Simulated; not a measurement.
# MgS: the cell at several levels of theory, part 3 of 4

The system is MgS (wurtzite), a generated structure that needn't be the ground state.

Plane waves.

## 4. PBEsol: cell and atoms

It starts from the cell of step 2.

The input, input.yaml:

```yaml
crystal:
  lattice:
    - [4.053779651, 0.0, 0.0]
    - [-2.0268898255, 3.5106761591, 0.0]
    - [0.0, 0.0, 6.4914992411]
  atoms:
    - { symbol: Mg, position: [0.3333333333, 0.6666666667, -0.0029409512] }
    - { symbol: Mg, position: [0.6666666667, 0.3333333333, 0.4970590488] }
    - { symbol: S, position: [0.3333333333, 0.6666666667, 0.3779409512] }
    - { symbol: S, position: [0.6666666667, 0.3333333333, 0.8779409512] }
kpoints:
  mp_grid: { grid: [6, 6, 4] }
hamiltonian:
  xc: pbesol
scf:
  occupations: { method: fermi_dirac, width: 0.02 }
relax:
  f_tol: 0.005
  cell: {}
```

Command:

```
$ dft run input.yaml --threads 2 --pin off --max-ram 2211MiB --backend cpu --events-out ev --progress --plain --runs-dir out
```

Log:

```text
Warning: RAYON_NUM_THREADS=2 ignored (pool sized by the plan → 2); use --threads N
Engine: dft, aarch64-unknown-linux-gnu
Pseudopotentials: kind: paw
Pseudopotential: Mg, paw, valence charge 10, recommended cutoff 420 eV (normal), Mg.paw
Pseudopotential: S, paw, valence charge 6, recommended cutoff 420 eV (normal), S.paw
Functional definition: PBEsol
  exchange = pbesol_x
  correlation = pbesol_c
Crystal: 4 atoms, lattice volume = 92.384 Å³
Basis set: ecut = 420 eV, 1797 PW (Γ), exchange–correlation on 60×60×90 points (8 copies of the dense FFT grid, shifted against one another)
Bands: 20, of which v1, the nominal top of the filled ones, is band 16 counted from 1 (15 counted from 0)
Symmetry: 12 space group operations
Space group: P63mc (ITA 186), of the structure as read, at distance tolerance 4.5e-5 Å
k-points: 21 of 144 (time reversal used)
Non-local potential: Mg, projectors of the file, l = 0: 3, l = 1: 2, l = 2: 1
Non-local potential: S, projectors of the file, l = 0: 2, l = 1: 2, l = 2: 2
PAW form: soft (Blöchl's): semilocal exchange-correlation on the pseudo side does not see the compensation charge
PAW frozen core: Mg, regenerated for the run's functional, and the local potential with it (the file was generated under x = pbe(κ = 0.804, μ = 0.2195149727645171), c = pbe(β = 0.06672455060314922))
PAW frozen core: S, regenerated for the run's functional, and the local potential with it (the file was generated under x = pbe(κ = 0.804, μ = 0.2195149727645171), c = pbe(β = 0.06672455060314922))
PAW one-centre angular grid: Mg, 110 points (default); XC on 64 Gauss nodes
PAW one-centre angular grid: S, 110 points (default); XC on 64 Gauss nodes
Initial density: superposition of atomic densities (neutral atoms: chi_scale 0, normalization atom), corrected by the library's trained network
Initial wavefunctions: pseudopotential atomic-orbital guess
Functional: x = pbesol(κ = 0.804, μ = 0.12345679012345678), c = pbesol(β = 0.046)
SCF iter   1: F=—  HF=-5599.560310 eV  |F-HF|=—  |Δ(HF+E_count)|=         —  Δρ=3.00e-3  dr2=1.46e-2  ethr=1.77e-3  ⟨swp⟩=6.3  Hψ=2110  notcnv=0
preconditioner: auto → Resta (q_TF=auto, 2.286 Å⁻¹)  ε∞=3.6  [insulator: Δε(μ)=3.167 eV  Ē_g=9.606 eV  σ=0.020 eV  W_gap=1.00  n_scr=22 (ndim 8)  ℏωp=15.5 eV  f_vac=0.039  D(μ)=0.00/eV (n_scr^D=0)  ε∞_Penn≈3.6]
SCF iter   2: F=—  HF=-5599.552807 eV  |F-HF|=—  |Δ(HF+E_count)|=   7.50e-3  Δρ=1.51e-3  dr2=3.51e-3  ethr=4.57e-5  ⟨swp⟩=2.0  Hψ=818  notcnv=0
SCF iter   3: F=—  HF=-5599.552019 eV  |F-HF|=—  |Δ(HF+E_count)|=   7.89e-4  Δρ=4.40e-4  dr2=1.17e-4  ethr=1.10e-5  ⟨swp⟩=3.0  Hψ=840  notcnv=0
SCF iter   4: F=—  HF=-5599.552026 eV  |F-HF|=—  |Δ(HF+E_count)|=   7.64e-6  Δρ=1.65e-4  dr2=2.79e-5  ethr=3.65e-7  ⟨swp⟩=2.0  Hψ=756  notcnv=0
SCF iter   5: F=—  HF=-5599.552007 eV  |F-HF|=—  |Δ(HF+E_count)|=   1.96e-5  Δρ=7.61e-5  dr2=6.28e-6  ethr=8.71e-8  ⟨swp⟩=2.9  Hψ=801  notcnv=0
SCF iter   6: F=—  HF=-5599.552006 eV  |F-HF|=—  |Δ(HF+E_count)|=   8.94e-7  Δρ=9.95e-6  dr2=1.23e-7  ethr=1.96e-8  ⟨swp⟩=2.0  Hψ=714  notcnv=0
SCF iter   7: F=-5599.552006 eV  HF=-5599.552006 eV  |F-HF|=5.16e-9  |Δ(HF+E_count)|=   1.65e-7  Δρ=1.51e-6  dr2=3.21e-9  ethr=3.13e-10  ⟨swp⟩=4.0  Hψ=1344  notcnv=0
SCF 1 converged in 7 iterations: F = -5599.552006 eV  dr2 = 3.21e-9
relax step   1: F+E_penalty+E_count = -5599.55200597 eV  Δ(F+E_penalty+E_count) = +0.000e0 eV  max|allowed force component| = 2.330e-3 eV/Å  Δτ_max = 0.0000 Å  P = -1.307 GPa  Ω = 92.384 Å³  (7 SCF iters, dr2 threshold 1.00e-7 eV, accepted)
Crystal: 4 atoms, lattice volume = 90.796 Å³
Basis set: ecut = 420 eV, 1785 PW (Γ), exchange–correlation on 60×60×90 points (8 copies of the dense FFT grid, shifted against one another)
Initial density: handed on by an earlier stage of this run
Initial wavefunctions: those handed on with the density
iter 1 solved again at ethr=1.77e-6 eV; its pass at ethr=3.10e-3 eV (dr2=5.66e-4 eV) is discarded
SCF iter   1: F=—  HF=-5599.560677 eV  |F-HF|=—  |Δ(HF+E_count)|=         —  Δρ=5.95e-4  dr2=5.65e-4  ethr=1.77e-6  ⟨swp⟩=2.0  Hψ=2449  notcnv=0
preconditioner: auto → Resta (q_TF=auto, 2.293 Å⁻¹)  ε∞=3.6  [insulator: Δε(μ)=3.286 eV  Ē_g=9.717 eV  σ=0.020 eV  W_gap=1.00  n_scr=22 (ndim 8)  ℏωp=15.6 eV  f_vac=0.030  D(μ)=0.00/eV (n_scr^D=0)  ε∞_Penn≈3.6]
SCF iter   2: F=—  HF=-5599.560538 eV  |F-HF|=—  |Δ(HF+E_count)|=   1.38e-4  Δρ=3.41e-4  dr2=1.95e-4  ethr=1.77e-6  ⟨swp⟩=1.9  Hψ=541  notcnv=0
SCF iter   3: F=—  HF=-5599.560490 eV  |F-HF|=—  |Δ(HF+E_count)|=   4.82e-5  Δρ=7.51e-5  dr2=1.10e-5  ethr=6.10e-7  ⟨swp⟩=2.3  Hψ=540  notcnv=0
SCF iter   4: F=—  HF=-5599.560494 eV  |F-HF|=—  |Δ(HF+E_count)|=   4.04e-6  Δρ=2.02e-5  dr2=4.35e-7  ethr=3.45e-8  ⟨swp⟩=2.4  Hψ=646  notcnv=0
SCF iter   5: F=-5599.560495 eV  HF=-5599.560495 eV  |F-HF|=3.51e-8  |Δ(HF+E_count)|=   8.01e-7  Δρ=5.83e-6  dr2=3.12e-8  ethr=1.25e-9  ⟨swp⟩=4.0  Hψ=1344  notcnv=0
SCF 2 converged in 5 iterations: F = -5599.560495 eV  dr2 = 3.12e-8
relax step   2: F+E_penalty+E_count = -5599.56049506 eV  Δ(F+E_penalty+E_count) = -8.489e-3 eV  max|allowed force component| = 5.485e-3 eV/Å  Δτ_max = 0.0016 Å  P = -0.371 GPa  Ω = 90.796 Å³  energy of the carried Pulay correction = +3.730e-5 eV  (5 SCF iters, dr2 threshold 4.00e-7 eV, accepted)
Crystal: 4 atoms, lattice volume = 90.173 Å³
iter 1 solved again at ethr=2.90e-7 eV; its pass at ethr=3.10e-3 eV (dr2=9.28e-5 eV) is discarded
SCF iter   1: F=—  HF=-5599.561280 eV  |F-HF|=—  |Δ(HF+E_count)|=         —  Δρ=2.59e-4  dr2=9.37e-5  ethr=2.90e-7  ⟨swp⟩=2.0  Hψ=2321  notcnv=0
preconditioner: auto → Resta (q_TF=auto, 2.296 Å⁻¹)  ε∞=3.6  [insulator: Δε(μ)=3.311 eV  Ē_g=9.743 eV  σ=0.020 eV  W_gap=1.00  n_scr=22 (ndim 8)  ℏωp=15.6 eV  f_vac=0.031  D(μ)=0.00/eV (n_scr^D=0)  ε∞_Penn≈3.6]
SCF iter   2: F=—  HF=-5599.561243 eV  |F-HF|=—  |Δ(HF+E_count)|=   3.71e-5  Δρ=1.47e-4  dr2=3.25e-5  ethr=2.90e-7  ⟨swp⟩=1.9  Hψ=602  notcnv=0
SCF iter   3: F=—  HF=-5599.561240 eV  |F-HF|=—  |Δ(HF+E_count)|=   3.25e-6  Δρ=3.07e-5  dr2=1.77e-6  ethr=1.02e-7  ⟨swp⟩=2.4  Hψ=560  notcnv=0
SCF iter   4: F=-5599.561241 eV  HF=-5599.561241 eV  |F-HF|=1.11e-7  |Δ(HF+E_count)|=   7.44e-7  Δρ=8.19e-6  dr2=6.99e-8  ethr=1.19e-9  ⟨swp⟩=4.4  Hψ=1373  notcnv=0
SCF 3 converged in 4 iterations: F = -5599.561241 eV  dr2 = 6.99e-8
relax step   3: F+E_penalty+E_count = -5599.56124098 eV  Δ(F+E_penalty+E_count) = -7.459e-4 eV  max|allowed force component| = 3.885e-3 eV/Å  Δτ_max = 0.0015 Å  P = +0.017 GPa  Ω = 90.173 Å³  energy of the carried Pulay correction = +5.212e-5 eV  (4 SCF iters, dr2 threshold 3.80e-7 eV, accepted)
Basis set: ecut = 420 eV, 1785 PW (Γ), exchange–correlation on 54×54×90 points (8 copies of the dense FFT grid, shifted against one another)
Initial wavefunctions: pseudopotential atomic-orbital guess (no wavefunctions were taken with the density)
iter 1 solved again at ethr=7.01e-7 eV; its pass at ethr=3.10e-3 eV (dr2=2.24e-4 eV) is discarded
SCF iter   1: F=—  HF=-5599.561196 eV  |F-HF|=—  |Δ(HF+E_count)|=         —  Δρ=1.01e-5  dr2=7.69e-8  ethr=7.01e-7  ⟨swp⟩=3.0  Hψ=3120  notcnv=0
eigensolver tolerance schedule: the retry pair's looser diagonalisation over-reported the residual by 2917.56 of it (diagonalisation noise at 1.94 of the residual, at the tolerance the schedule requests for it); recorded, not acted on — ethr = c·dr2/N_el stays at c = 1.0e-1
preconditioner: auto → Resta (q_TF=auto, 2.296 Å⁻¹)  ε∞=3.6  [insulator: Δε(μ)=3.311 eV  Ē_g=9.743 eV  σ=0.020 eV  W_gap=1.00  n_scr=22 (ndim 8)  ℏωp=15.6 eV  f_vac=0.032  D(μ)=0.00/eV (n_scr^D=0)  ε∞_Penn≈3.6]
SCF iter   2: F=—  HF=-5599.561189 eV  |F-HF|=—  |Δ(HF+E_count)|=   6.65e-6  Δρ=6.39e-6  dr2=3.43e-8  ethr=2.40e-10  ⟨swp⟩=2.7  Hψ=872  notcnv=0
SCF iter   3: F=—  HF=-5599.561189 eV  |F-HF|=—  |Δ(HF+E_count)|=   6.89e-8  Δρ=2.16e-6  dr2=7.81e-9  ethr=1.07e-10  ⟨swp⟩=2.0  Hψ=547  notcnv=0
SCF iter   4: F=—  HF=-5599.561189 eV  |F-HF|=—  |Δ(HF+E_count)|=   5.76e-9  Δρ=1.11e-6  dr2=9.45e-10  ethr=2.44e-11  ⟨swp⟩=2.0  Hψ=562  notcnv=0
SCF iter   5: F=-5599.561189 eV  HF=-5599.561189 eV  |F-HF|=1.36e-11  |Δ(HF+E_count)|=  8.82e-11  Δρ=1.61e-7  dr2=2.91e-11  ethr=1.00e-12  ⟨swp⟩=3.0  Hψ=1663  notcnv=0
SCF 4 converged in 5 iterations: F = -5599.561189 eV  dr2 = 2.91e-11
relax step   4: F+E_penalty+E_count = -5599.56118914 eV  Δ(F+E_penalty+E_count) = +5.184e-5 eV  max|allowed force component| = 3.883e-3 eV/Å  Δτ_max = 0.0000 Å  P = +0.017 GPa  Ω = 90.173 Å³  stress off target by 1.97e-2 GPa  SCF on the basis re-selected at this cell (its energy is not comparable with the rows above)  (5 SCF iters)
basis re-selected at this cell: Δ(F+E_penalty+E_count) = +5.184e-5 eV, ΔP = -0.000 GPa vs the last step (what re-selecting the basis moved, of the pressure what is left beyond the Pulay correction that the steps carried, after the strain that the cell walked since its last selection, with what the two solves' SCF thresholds leave and, on support functions, any second-order correction that the steps lacked; it is no measure of the basis error at this ecutwfc). The dense FFT grid was sized anew with the basis: this SCF ran on 27×27×45 points, the steps before it on 30×30×45, so part of this shift can come from that change (see relax.cell in the input reference). This SCF's stress stands 1.97e-2 GPa from its target on what of the cell is left free (relax.cell.stress_tol is 5.00e-2 GPa) and its largest allowed force component is 3.88e-3 eV/Å (relax.f_tol is 5.00e-3 eV/Å): within both
SCF converged after 5 iterations
Free energy (F): -5599.561189 eV
Harris-Foulkes:  -5599.561189 eV  (|F-HF|=1.36e-11)
Internal energy: -5599.561189 eV  (E = F + TS)
E sigma→0 (E₀):  -5599.561189 eV
Fermi energy:    4.890251 eV
--- Per-component energies (eV) ---
  E_band       = -736.864155
  E_kinetic    = 367.668818
  E_local      = -3766.507583  (includes V_loc(G=0)·N_el)
  E_nonlocal   = 248.886881
  E_hartree    = 1363.751049
  E_xc         = -251.183230
  E_vxc        = -251.206147  (∫ρ·V_xc dr)
  E_paw        = -1730.786088  (= ΣΔE_a)
  E_vpaw       = -63.208260  (= ΣTr[D̂ρ^β])
  E_aug_tail   = -0.000003  (compensation charges beyond the density's cutoff)
  E_ewald      = -1831.632656
  E_core_change = 0.241623  (= ΣΔE_core)
  E_smearing   = -0.000000  (= −TS)
  E_closure    = -0.000000  (closes the sum)
  Σ components = -5599.561189   (vs F -5599.561189, Δ=0.00e0)
--- Forces (eV/Å), atoms counted from 1 ---
  atom   1  Mg     0.00000000    -0.00000000    -0.00388387
  atom   2  Mg    -0.00000000     0.00000000    -0.00388387
  atom   3  S      0.00000000    -0.00000000     0.00388266
  atom   4  S     -0.00000000     0.00000000     0.00388266
  max |Σ_I F_I| component: 2.41e-6 eV/Å
--- Stress (GPa, compression-positive) ---
        0.019664       0.000000      -0.000000
        0.000000       0.019664      -0.000000
       -0.000000      -0.000000       0.010321
  P = ⅓ Tr σ = 0.0165 GPa (0.165 kbar)
--- Relaxed structure (3 steps of the walk, 3 accepted, 1 SCFs on fresh bases) ---
  F+E_penalty+E_count = -5599.56118914 eV   max|allowed force component| = 3.883e-3 eV/Å   (the final SCF, on the basis selected at the relaxed cell)
  cell:  # Å, volume = 90.1735 Å³
    - [4.026236884090603, 1.0192871326006551e-18, 3.6843485039128474e-33]
    - [-2.0131184420453017, 3.486823423276365, -6.379006837445769e-33]
    - [8.849868854329712e-33, -1.8437226779853568e-33, 6.42317325740773]
  atoms:
    - { symbol: Mg, position: [0.33333333333333326, 0.6666666666666665, -0.00342103752312915] }
    - { symbol: Mg, position: [0.6666666666666666, 0.33333333333333326, 0.496578962476871] }
    - { symbol: S, position: [0.33333333333333326, 0.6666666666666665, 0.3784210375231291] }
    - { symbol: S, position: [0.6666666666666666, 0.33333333333333326, 0.8784210375231293] }
```

Run time: 5.5 s. Hardware: 2 threads of Arm Neoverse V1, shared host; peak memory 0.32 GiB.

The steps:

```tsv
step	energy change (meV/atom)	largest force (eV/Å)	pressure (GPa)	volume (Å³/atom)
1	0.0	0.0023	-1.31	23.096
2	-2.1	0.0055	-0.37	22.699
3	-2.3	0.0039	0.02	22.543
4	-2.3	0.0039	0.02	22.543
```

The table lists every geometry solved, with passes on a fresh basis, whose energies don't compare exactly with the rows above.

|  | before | after | change |
| --- | --- | --- | --- |
| a (Å) | 4.054 | 4.026 | -0.68 % |
| c (Å) | 6.491 | 6.423 | -1.05 % |
| volume (Å³/atom) | 23.096 | 22.543 | -2.39 % |
| shortest distance (Å) | 2.465 | 2.445 | -0.79 % |
| space group | P6_3mc | P6_3mc | same |

(Continued in part 4 of 4.)
